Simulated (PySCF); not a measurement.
# CH₈ClPSi₂: core binding energies at several levels of theory

How much do the core binding energies of CH₈ClPSi₂ (`[SiH3]C[Si@H](P)Cl`) depend on the level of theory, and what does each level cost?

The runs use PySCF 2.14.0, with density-fitted response routines of our own; the level of theory stands in each step. All values are computed, except where a source is named. Atoms are numbered from 0 throughout.

## Step 1: The molecule as given

13 atoms, charge 0, multiplicity 1; geometry from: GFN2-xTB. The atoms were then displaced at random by about 0.01 Å, so the start is not that level's minimum.

Bonds of the start (Å): Si0–C1 1.91, C1–Si2 1.88, Si2–P3 2.27, Si2–Cl4 2.03, Si0–H5 1.49, Si0–H6 1.46, Si0–H7 1.44, C1–H8 1.10, C1–H9 1.08, Si2–H10 1.46, P3–H11 1.40, P3–H12 1.33.

## Step 2: Geometry optimisation at PBE0-D3(BJ)/def2-SVP

The job: settings as JSON, then the geometry in Å.

```
{"job": {"xc": "PBE0", "basis": "def2-SVP", "d3": "d3bj", "grid": 1, "shake": 0.01, "kind": "geom"}, "charge": 0, "multiplicity": 1}
Si    -1.756370    -0.710990     0.358020
C     -0.857080     0.786170    -0.425910
Si     0.998820     0.862350    -0.107090
P      2.004220    -1.033200    -0.849790
Cl     1.331900     1.178390     1.871000
H     -3.194370    -0.582390    -0.019040
H     -1.638310    -0.639300     1.810860
H     -1.189820    -1.924380    -0.171470
H     -1.305710     1.723640    -0.054810
H     -1.007120     0.761750    -1.492240
H      1.639880     1.986100    -0.791490
H      1.758230    -1.753390     0.322300
H      3.221560    -0.671640    -0.460660
```

On the command line:

```sh
$ OMP_NUM_THREADS=1 python probes_run.py task.json out
```

The driver reads the jobs from task.json and runs them one after another.

The program printed:

```text
step   0  E = -1422.48265972  max force = 0.047394
step   1  E = -1422.49080342  max force = 0.013289
step   2  E = -1422.49174578  max force = 0.004830
step   3  E = -1422.49188509  max force = 0.001131
step   4  E = -1422.49190019  max force = 0.000529
step   5  E = -1422.49192450  max force = 0.001062
step   6  E = -1422.49193582  max force = 0.001338
step   7  E = -1422.49195174  max force = 0.001089
step   8  E = -1422.49195771  max force = 0.000402
optimisation converged
```

Wall time 61 s (1 thread of Arm Neoverse V2, shared host); peak memory 0.54 GiB.

Along the way:

```tsv
step	energy from step 0 (eV)	largest force component (eV/Å)
0	0.0000	2.4371
1	-0.2216	0.6833
2	-0.2472	0.2484
3	-0.2510	0.0582
4	-0.2514	0.0272
5	-0.2521	0.0546
6	-0.2524	0.0688
7	-0.2528	0.0560
8	-0.2530	0.0207
```

Close pairs (by a distance rule), those that changed most:

```tsv
bond	before (Å)	after (Å)	change (Å)
P3–H12	1.328	1.429	+0.100
Si0–H7	1.440	1.496	+0.056
Si2–Cl4	2.031	2.081	+0.051
Si0–H6	1.459	1.492	+0.032
P3–H11	1.397	1.428	+0.031
Si0–C1	1.914	1.886	-0.028
Si2–H10	1.464	1.492	+0.028
C1–H9	1.077	1.105	+0.027
```

The final coordinates are the input of the step that follows.

```tsv
at the end point	value
point group (found at 0.08 Å tolerance)	C1
rotational constants (GHz, main isotopes)	1.812, 1.381, 0.955
dipole moment (D)	1.12
```

## Step 3: X-ray photoelectron lines: SCAN, X2C

The job: settings as JSON, then the geometry in Å.

```
{"job": {"kind": "xps"}, "charge": 0, "multiplicity": 1}
Si     0.355748     0.898149     1.496780
C      1.248742     2.322090     0.640342
Si     3.093299     2.442637     0.916106
P      4.121577     0.635851     0.043335
Cl     3.438811     2.652612     2.957825
H     -1.093115     0.912580     1.130859
H      0.484189     1.015737     2.978405
H      0.941010    -0.408526     1.064544
H      0.788669     3.268186     0.974913
H      1.080284     2.246074    -0.448621
H      3.665015     3.650552     0.253730
H      3.740665    -0.220633     1.120735
H      5.382964     0.969845     0.624719
```

Method: delta-SCF UKS SCAN, pcX-2 on the ionised atom, pcseg-1 elsewhere, spin-free X2C.

The program printed:

```text
ground state, core basis on atom 0 (Si), 168 functions
  cycle   1  E = -1426.65300607  |g| = 4.60e-01
  cycle   2  E = -1426.61139882  |g| = 5.79e-01
  cycle   3  E = -1426.71121087  |g| = 6.44e-02
  cycle   4  E = -1426.71243787  |g| = 2.49e-02
  cycle   5  E = -1426.71262128  |g| = 7.34e-03
  cycle   6  E = -1426.71264206  |g| = 2.25e-03
  cycle   7  E = -1426.71264099  |g| = 4.52e-04
  E(ground) = -1426.76339405 Eh
hole in Si 1s of atom 0
  cycle   1  E = -1357.78223366  |g| = 4.35e+00
  cycle   2  E = -1356.45896545  |g| = 2.39e+00
  cycle   3  E = -1351.57404412  |g| = 2.16e+00
  cycle   4  E = -1358.70142531  |g| = 4.53e-01
  cycle   5  E = -1358.77314249  |g| = 3.26e-01
  cycle   6  E = -1358.83891263  |g| = 7.08e-02
  cycle   7  E = -1358.84168213  |g| = 2.92e-02
  cycle   8  E = -1358.84218017  |g| = 8.31e-03
  cycle   9  E = -1358.84222829  |g| = 2.05e-03
  cycle  10  E = -1358.84222980  |g| = 6.03e-04
  cycle  11  E = -1358.84223037  |g| = 1.97e-04
  E(ion) = -1358.90066040 Eh   <S^2> = 0.7523   hole on atom = 1.000   binding energy = 1846.639 eV
hole in Si 2p of atom 0
  cycle   1  E = -1422.44139641  |g| = 1.23e+00
  cycle   2  E = -1422.07651784  |g| = 1.19e+00
  cycle   3  E = -1422.70214075  |g| = 2.85e-01
  cycle   4  E = -1422.76195370  |g| = 8.10e-02
  cycle   5  E = -1422.76481963  |g| = 4.74e-02
  cycle   6  E = -1422.76625852  |g| = 1.20e-02
  cycle   7  E = -1422.76633684  |g| = 4.67e-03
  cycle   8  E = -1422.76634902  |g| = 1.55e-03
  cycle   9  E = -1422.76635137  |g| = 4.70e-04
  E(ion) = -1422.82846595 Eh   <S^2> = 0.7522   hole on atom = 1.002   binding energy = 107.075 eV
  2p3/2 = 106.869 eV   2p1/2 = 107.493 eV
ground state, core basis on atom 1 (C), 157 functions
  cycle   1  E = -1426.61959535  |g| = 6.04e-02
  cycle   2  E = -1426.61960016  |g| = 2.38e-02
  cycle   3  E = -1426.61967906  |g| = 1.81e-02
  cycle   4  E = -1426.61976673  |g| = 4.00e-03
  cycle   5  E = -1426.61977422  |g| = 5.08e-04
  cycle   6  E = -1426.61977300  |g| = 1.13e-04
  E(ground) = -1426.71201219 Eh
hole in C 1s of atom 1
  cycle   1  E = -1415.36633000  |g| = 1.51e+00
  cycle   2  E = -1414.47278784  |g| = 1.92e+00
  cycle   3  E = -1415.88731632  |g| = 3.66e-01
  cycle   4  E = -1415.93788508  |g| = 1.62e-01
  cycle   5  E = -1415.95358928  |g| = 5.43e-02
  cycle   6  E = -1415.95524546  |g| = 8.43e-03
  cycle   7  E = -1415.95528824  |g| = 4.38e-03
  cycle   8  E = -1415.95530236  |g| = 1.08e-03
  cycle   9  E = -1415.95530281  |g| = 6.30e-04
  cycle  10  E = -1415.95530199  |g| = 2.50e-04
  E(ion) = -1416.04573894 Eh   <S^2> = 0.7677   hole on atom = 1.000   binding energy = 290.244 eV
ground state, core basis on atom 2 (Si), 168 functions
  cycle   1  E = -1426.71726711  |g| = 2.88e-01
  cycle   2  E = -1426.71717414  |g| = 4.64e-02
  cycle   3  E = -1426.71684058  |g| = 5.09e-02
  cycle   4  E = -1426.71749137  |g| = 9.40e-03
  cycle   5  E = -1426.71752313  |g| = 1.24e-03
  cycle   6  E = -1426.71752234  |g| = 1.99e-04
  E(ground) = -1426.76746572 Eh
hole in Si 1s of atom 2
  cycle   1  E = -1357.74525743  |g| = 4.35e+00
  cycle   2  E = -1357.19416711  |g| = 2.43e+00
  cycle   3  E = -1357.75848420  |g| = 1.20e+00
  cycle   4  E = -1358.71500835  |g| = 4.01e-01
  cycle   5  E = -1358.81596101  |g| = 9.95e-02
  cycle   6  E = -1358.81860730  |g| = 6.84e-02
  cycle   7  E = -1358.82141005  |g| = 1.13e-02
  cycle   8  E = -1358.82148869  |g| = 3.14e-03
  cycle   9  E = -1358.82149512  |g| = 1.13e-03
  cycle  10  E = -1358.82149438  |g| = 6.17e-04
  cycle  11  E = -1358.82149509  |g| = 2.72e-04
  E(ion) = -1358.87745067 Eh   <S^2> = 0.7526   hole on atom = 1.000   binding energy = 1847.381 eV
hole in Si 2p of atom 2
  cycle   1  E = -1422.40617144  |g| = 1.25e+00
  cycle   2  E = -1421.79065858  |g| = 1.46e+00
  cycle   3  E = -1422.61629986  |g| = 4.32e-01
  cycle   4  E = -1422.73888996  |g| = 1.17e-01
  cycle   5  E = -1422.74718816  |g| = 3.41e-02
  cycle   6  E = -1422.74782341  |g| = 1.34e-02
  cycle   7  E = -1422.74792727  |g| = 3.89e-03
  cycle   8  E = -1422.74793485  |g| = 9.76e-04
  cycle   9  E = -1422.74793402  |g| = 2.79e-04
  E(ion) = -1422.80677732 Eh   <S^2> = 0.7519   hole on atom = 1.003   binding energy = 107.776 eV
  2p3/2 = 107.516 eV   2p1/2 = 108.142 eV
ground state, core basis on atom 3 (P), 168 functions
  cycle   1  E = -1426.73148541  |g| = 3.40e-01
  cycle   2  E = -1426.73124612  |g| = 4.49e-02
  cycle   3  E = -1426.73065441  |g| = 6.31e-02
  cycle   4  E = -1426.73196708  |g| = 3.97e-03
  cycle   5  E = -1426.73197314  |g| = 1.96e-03
  cycle   6  E = -1426.73197369  |g| = 3.21e-04
  E(ground) = -1426.79423564 Eh
hole in P 1s of atom 3
  cycle   1  E = -1346.56605150  |g| = 4.72e+00
  cycle   2  E = -1344.43670842  |g| = 2.64e+00
  cycle   3  E = -1334.11294286  |g| = 2.56e+00
  cycle   4  E = -1347.47867115  |g| = 5.41e-01
  cycle   5  E = -1347.59678608  |g| = 4.50e-01
  cycle   6  E = -1347.71488372  |g| = 1.03e-01
  cycle   7  E = -1347.71891668  |g| = 6.45e-02
  cycle   8  E = -1347.72138747  |g| = 1.26e-02
  cycle   9  E = -1347.72147759  |g| = 3.78e-03
  cycle  10  E = -1347.72148577  |g| = 1.06e-03
  cycle  11  E = -1347.72148664  |g| = 3.69e-04
  E(ion) = -1347.78348794 Eh   <S^2> = 0.7520   hole on atom = 1.000   binding energy = 2149.992 eV
hole in P 2p of atom 3
  cycle   1  E = -1421.30305394  |g| = 1.38e+00
  cycle   2  E = -1419.61092359  |g| = 1.72e+00
  cycle   3  E = -1421.44898528  |g| = 5.32e-01
  cycle   4  E = -1421.68715590  |g| = 1.34e-01
  cycle   5  E = -1421.69406054  |g| = 8.07e-02
  cycle   6  E = -1421.69810933  |g| = 2.21e-02
  cycle   7  E = -1421.69834610  |g| = 9.51e-03
  cycle   8  E = -1421.69839823  |g| = 3.44e-03
  cycle   9  E = -1421.69840764  |g| = 1.09e-03
  cycle  10  E = -1421.69840698  |g| = 6.76e-04
  cycle  11  E = -1421.69840793  |g| = 2.13e-04
  E(ion) = -1421.77064674 Eh   <S^2> = 0.7538   hole on atom = 1.002   binding energy = 136.699 eV
  2p3/2 = 136.464 eV   2p1/2 = 137.355 eV
ground state, core basis on atom 4 (Cl), 168 functions
  cycle   1  E = -1426.80405574  |g| = 4.86e-01
  cycle   2  E = -1426.80397291  |g| = 5.78e-02
  cycle   3  E = -1426.80359969  |g| = 5.86e-02
  cycle   4  E = -1426.80482762  |g| = 1.24e-02
  cycle   5  E = -1426.80485916  |g| = 2.63e-03
  cycle   6  E = -1426.80486020  |g| = 3.67e-04
  E(ground) = -1426.88031815 Eh
hole in Cl 1s of atom 4
  cycle   1  E = -1321.60749427  |g| = 5.47e+00
  cycle   2  E = -1321.80763874  |g| = 2.24e+00
  cycle   3  E = -1322.31516680  |g| = 9.35e-01
  cycle   4  E = -1322.77084798  |g| = 3.38e-01
  cycle   5  E = -1322.84360668  |g| = 1.51e-01
  cycle   6  E = -1322.85925842  |g| = 3.82e-02
  cycle   7  E = -1322.85991907  |g| = 1.75e-02
  cycle   8  E = -1322.86010257  |g| = 3.94e-03
  cycle   9  E = -1322.86010846  |g| = 1.82e-03
  cycle  10  E = -1322.86011138  |g| = 2.44e-04
  E(ion) = -1322.94329118 Eh   <S^2> = 0.7520   hole on atom = 1.000   binding energy = 2828.271 eV
hole in Cl 2p of atom 4
  cycle   1  E = -1418.74359666  |g| = 1.70e+00
  cycle   2  E = -1418.51470980  |g| = 1.37e+00
  cycle   3  E = -1419.07610729  |g| = 4.14e-01
  cycle   4  E = -1419.19243548  |g| = 1.76e-01
  cycle   5  E = -1419.21425104  |g| = 5.01e-02
  cycle   6  E = -1419.21541784  |g| = 1.67e-02
  cycle   7  E = -1419.21557021  |g| = 5.27e-03
  cycle   8  E = -1419.21558519  |g| = 1.92e-03
  cycle   9  E = -1419.21558748  |g| = 3.19e-04
  E(ion) = -1419.29986300 Eh   <S^2> = 0.7518   hole on atom = 1.001   binding energy = 206.275 eV
  2p3/2 = 205.694 eV   2p1/2 = 207.347 eV
```

It took 60 s on 1 thread of Arm Neoverse V2, shared host; peak memory 0.62 GiB.

The holes in one table. −ε is the ground-state orbital energy:

```tsv
hole	stands for	environment	ΔSCF (eV; 2p as the shell's mean)	−ε (eV)	⟨S²⟩
Si1s on Si0	Si0	silicon bonded to C, 3 H	1846.64	1793.5	0.752
Si2p on Si0	Si0	silicon bonded to C, 3 H	107.08	96.3	0.752
C1s on C1	C1	sp3 CH2 bonded to 2 Si	290.24	273.9	0.768
Si1s on Si2	Si2	silicon bonded to C, Cl, P, H	1847.38	1794.6	0.753
Si2p on Si2	Si2	silicon bonded to C, Cl, P, H	107.72	97.3	0.752
P1s on P3	P3	phosphorus bonded to Si, 2 H	2149.99	2092.9	0.752
P2p on P3	P3	phosphorus bonded to Si, 2 H	136.76	125.9	0.754
Cl1s on Cl4	Cl4	chlorine bonded to Si	2828.27	2763.5	0.752
Cl2p on Cl4	Cl4	chlorine bonded to Si	206.24	193.4	0.752
```

With the spin-orbit splitting: Si0 2p3/2 106.87, 2p1/2 107.49 eV; Si2 2p3/2 107.52, 2p1/2 108.14 eV; P3 2p3/2 136.46, 2p1/2 137.36 eV; Cl4 2p3/2 205.69, 2p1/2 207.35 eV. The table gives each 2p level as the mean over the whole 2p shell (two parts 2p3/2, one part 2p1/2), which differs a little from the single hole in the log.

## Step 4: X-ray photoelectron lines: B3LYP, X2C

Same as in step 3 but for these lines:

```diff
@@ -1,2 +1,2 @@
-{"job": {"kind": "xps"}, "charge": 0, "multiplicity": 1}
+{"job": {"kind": "xps", "xc": "B3LYP"}, "charge": 0, "multiplicity": 1}
 Si     0.355748     0.898149     1.496780
```

Method: delta-SCF UKS B3LYP, pcX-2 on the ionised atom, pcseg-1 elsewhere, spin-free X2C.

The program printed:

```text
ground state, core basis on atom 0 (Si), 168 functions
  cycle   1  E = -1426.69194957  |g| = 3.95e-01
  cycle   2  E = -1426.67404648  |g| = 4.65e-01
  cycle   3  E = -1426.73545382  |g| = 4.10e-02
  cycle   4  E = -1426.73588477  |g| = 1.78e-02
  cycle   5  E = -1426.73597868  |g| = 4.73e-03
  cycle   6  E = -1426.73598552  |g| = 1.04e-03
  cycle   7  E = -1426.73598688  |g| = 1.36e-04
  E(ground) = -1426.73639300 Eh
hole in Si 1s of atom 0
  cycle   1  E = -1357.84344714  |g| = 4.39e+00
  cycle   2  E = -1358.22836219  |g| = 1.97e+00
  cycle   3  E = -1358.78325871  |g| = 5.14e-01
  cycle   4  E = -1358.90565291  |g| = 1.67e-01
  cycle   5  E = -1358.92185301  |g| = 3.97e-02
  cycle   6  E = -1358.92269548  |g| = 1.26e-02
  cycle   7  E = -1358.92278297  |g| = 2.50e-03
  cycle   8  E = -1358.92278593  |g| = 3.86e-04
  E(ion) = -1358.92323178 Eh   <S^2> = 0.7518   hole on atom = 1.000   binding energy = 1845.290 eV
hole in Si 2p of atom 0
  cycle   1  E = -1422.47207042  |g| = 1.22e+00
  cycle   2  E = -1422.50832660  |g| = 9.50e-01
  cycle   3  E = -1422.79106068  |g| = 1.26e-01
  cycle   4  E = -1422.80021783  |g| = 4.83e-02
  cycle   5  E = -1422.80140746  |g| = 2.00e-02
  cycle   6  E = -1422.80164136  |g| = 2.75e-03
  cycle   7  E = -1422.80164513  |g| = 7.36e-04
  cycle   8  E = -1422.80164475  |g| = 2.65e-04
  E(ion) = -1422.80209124 Eh   <S^2> = 0.7524   hole on atom = 1.002   binding energy = 107.058 eV
  2p3/2 = 106.855 eV   2p1/2 = 107.474 eV
ground state, core basis on atom 1 (C), 157 functions
  cycle   1  E = -1426.66976935  |g| = 4.39e-02
  cycle   2  E = -1426.66974445  |g| = 2.12e-02
  cycle   3  E = -1426.66980399  |g| = 1.64e-02
  cycle   4  E = -1426.66987859  |g| = 2.33e-03
  cycle   5  E = -1426.66987911  |g| = 1.73e-04
  E(ground) = -1426.67011019 Eh
hole in C 1s of atom 1
  cycle   1  E = -1415.42316777  |g| = 1.52e+00
  cycle   2  E = -1414.74833004  |g| = 1.83e+00
  cycle   3  E = -1415.96574628  |g| = 2.85e-01
  cycle   4  E = -1415.99873513  |g| = 9.52e-02
  cycle   5  E = -1416.00398762  |g| = 2.93e-02
  cycle   6  E = -1416.00449949  |g| = 3.84e-03
  cycle   7  E = -1416.00451149  |g| = 1.56e-03
  cycle   8  E = -1416.00451251  |g| = 5.62e-04
  cycle   9  E = -1416.00451305  |g| = 2.79e-04
  E(ion) = -1416.00468512 Eh   <S^2> = 0.7601   hole on atom = 1.000   binding energy = 290.221 eV
ground state, core basis on atom 2 (Si), 168 functions
  cycle   1  E = -1426.73936060  |g| = 1.65e-01
  cycle   2  E = -1426.73935706  |g| = 4.44e-02
  cycle   3  E = -1426.73939828  |g| = 3.29e-02
  cycle   4  E = -1426.73965369  |g| = 5.06e-03
  cycle   5  E = -1426.73966269  |g| = 2.60e-04
  E(ground) = -1426.73940740 Eh
hole in Si 1s of atom 2
  cycle   1  E = -1357.80547928  |g| = 4.39e+00
  cycle   2  E = -1357.62401220  |g| = 2.28e+00
  cycle   3  E = -1358.23229676  |g| = 9.95e-01
  cycle   4  E = -1358.82636929  |g| = 3.44e-01
  cycle   5  E = -1358.90050366  |g| = 5.95e-02
  cycle   6  E = -1358.90148407  |g| = 3.83e-02
  cycle   7  E = -1358.90233739  |g| = 5.14e-03
  cycle   8  E = -1358.90235052  |g| = 1.08e-03
  cycle   9  E = -1358.90235192  |g| = 3.25e-04
  E(ion) = -1358.90200894 Eh   <S^2> = 0.7520   hole on atom = 1.000   binding energy = 1845.950 eV
hole in Si 2p of atom 2
  cycle   1  E = -1422.43617977  |g| = 1.24e+00
  cycle   2  E = -1422.08600067  |g| = 1.30e+00
  cycle   3  E = -1422.70868493  |g| = 3.31e-01
  cycle   4  E = -1422.77852570  |g| = 8.31e-02
  cycle   5  E = -1422.78248632  |g| = 2.40e-02
  cycle   6  E = -1422.78283607  |g| = 5.48e-03
  cycle   7  E = -1422.78285507  |g| = 1.25e-03
  cycle   8  E = -1422.78285671  |g| = 4.34e-04
  E(ion) = -1422.78250580 Eh   <S^2> = 0.7523   hole on atom = 1.002   binding energy = 107.673 eV
  2p3/2 = 107.409 eV   2p1/2 = 108.031 eV
ground state, core basis on atom 3 (P), 168 functions
  cycle   1  E = -1426.76362222  |g| = 1.92e-01
  cycle   2  E = -1426.76373148  |g| = 3.32e-02
  cycle   3  E = -1426.76376144  |g| = 1.97e-02
  cycle   4  E = -1426.76384209  |g| = 5.11e-03
  cycle   5  E = -1426.76384833  |g| = 5.17e-04
  cycle   6  E = -1426.76385040  |g| = 9.88e-05
  E(ground) = -1426.76398047 Eh
hole in P 1s of atom 3
  cycle   1  E = -1346.67017889  |g| = 4.76e+00
  cycle   2  E = -1346.64997101  |g| = 2.23e+00
  cycle   3  E = -1347.27505537  |g| = 9.12e-01
  cycle   4  E = -1347.76677478  |g| = 2.84e-01
  cycle   5  E = -1347.81547025  |g| = 6.60e-02
  cycle   6  E = -1347.81770718  |g| = 2.39e-02
  cycle   7  E = -1347.81797888  |g| = 8.65e-03
  cycle   8  E = -1347.81802269  |g| = 1.18e-03
  cycle   9  E = -1347.81802403  |g| = 5.58e-04
  cycle  10  E = -1347.81802468  |g| = 1.71e-04
  E(ion) = -1347.81797774 Eh   <S^2> = 0.7518   hole on atom = 1.000   binding energy = 2148.230 eV
hole in P 2p of atom 3
  cycle   1  E = -1421.36152461  |g| = 1.37e+00
  cycle   2  E = -1421.28813418  |g| = 1.14e+00
  cycle   3  E = -1421.71701689  |g| = 2.09e-01
  cycle   4  E = -1421.74280116  |g| = 8.67e-02
  cycle   5  E = -1421.74715224  |g| = 2.55e-02
  cycle   6  E = -1421.74753450  |g| = 4.04e-03
  cycle   7  E = -1421.74754389  |g| = 9.92e-04
  cycle   8  E = -1421.74754445  |g| = 3.89e-04
  E(ion) = -1421.74750591 Eh   <S^2> = 0.7523   hole on atom = 1.002   binding energy = 136.505 eV
  2p3/2 = 136.269 eV   2p1/2 = 137.154 eV
ground state, core basis on atom 4 (Cl), 168 functions
  cycle   1  E = -1426.85384984  |g| = 2.62e-01
  cycle   2  E = -1426.85403095  |g| = 3.82e-02
  cycle   3  E = -1426.85408335  |g| = 2.05e-02
  cycle   4  E = -1426.85415520  |g| = 4.57e-03
  cycle   5  E = -1426.85416160  |g| = 1.00e-03
  cycle   6  E = -1426.85416190  |g| = 1.30e-04
  E(ground) = -1426.85433451 Eh
hole in Cl 1s of atom 4
  cycle   1  E = -1321.75148691  |g| = 5.52e+00
  cycle   2  E = -1322.23573063  |g| = 2.14e+00
  cycle   3  E = -1322.76399484  |g| = 6.97e-01
  cycle   4  E = -1322.96331842  |g| = 2.46e-01
  cycle   5  E = -1323.00293793  |g| = 8.58e-02
  cycle   6  E = -1323.00762070  |g| = 1.26e-02
  cycle   7  E = -1323.00769717  |g| = 5.37e-03
  cycle   8  E = -1323.00771415  |g| = 6.26e-04
  cycle   9  E = -1323.00771401  |g| = 4.35e-04
  E(ion) = -1323.00787176 Eh   <S^2> = 0.7512   hole on atom = 1.000   binding energy = 2825.806 eV
hole in Cl 2p of atom 4
  cycle   1  E = -1418.81773283  |g| = 1.66e+00
  cycle   2  E = -1418.83937303  |g| = 1.23e+00
  cycle   3  E = -1419.24427249  |g| = 2.38e-01
  cycle   4  E = -1419.27712181  |g| = 1.20e-01
  cycle   5  E = -1419.28768277  |g| = 2.45e-02
  cycle   6  E = -1419.28795735  |g| = 5.26e-03
  cycle   7  E = -1419.28797117  |g| = 1.11e-03
  cycle   8  E = -1419.28797343  |g| = 5.38e-04
  cycle   9  E = -1419.28797357  |g| = 9.58e-05
  E(ion) = -1419.28809010 Eh   <S^2> = 0.7520   hole on atom = 1.001   binding energy = 205.888 eV
  2p3/2 = 205.248 eV   2p1/2 = 206.898 eV
```

Run time: 90 s. Hardware: 1 thread of Arm Neoverse V2, shared host; peak memory 0.73 GiB.

The holes in one table. −ε is the ground-state orbital energy:

```tsv
hole	stands for	environment	ΔSCF (eV; 2p as the shell's mean)	−ε (eV)	⟨S²⟩
Si1s on Si0	Si0	silicon bonded to C, 3 H	1845.29	1803.0	0.752
Si2p on Si0	Si0	silicon bonded to C, 3 H	107.06	98.9	0.752
C1s on C1	C1	sp3 CH2 bonded to 2 Si	290.22	277.1	0.760
Si1s on Si2	Si2	silicon bonded to C, Cl, P, H	1845.95	1804.2	0.752
Si2p on Si2	Si2	silicon bonded to C, Cl, P, H	107.62	100.0	0.752
P1s on P3	P3	phosphorus bonded to Si, 2 H	2148.23	2102.4	0.752
P2p on P3	P3	phosphorus bonded to Si, 2 H	136.56	128.1	0.752
Cl1s on Cl4	Cl4	chlorine bonded to Si	2825.81	2771.9	0.751
Cl2p on Cl4	Cl4	chlorine bonded to Si	205.80	196.0	0.752
```

With the spin-orbit splitting: Si0 2p3/2 106.86, 2p1/2 107.47 eV; Si2 2p3/2 107.41, 2p1/2 108.03 eV; P3 2p3/2 136.27, 2p1/2 137.15 eV; Cl4 2p3/2 205.25, 2p1/2 206.90 eV. The table gives each 2p level as the mean over the whole 2p shell (two parts 2p3/2, one part 2p1/2), which differs a little from the single hole in the log.

(Continued in part 2 of 4.)
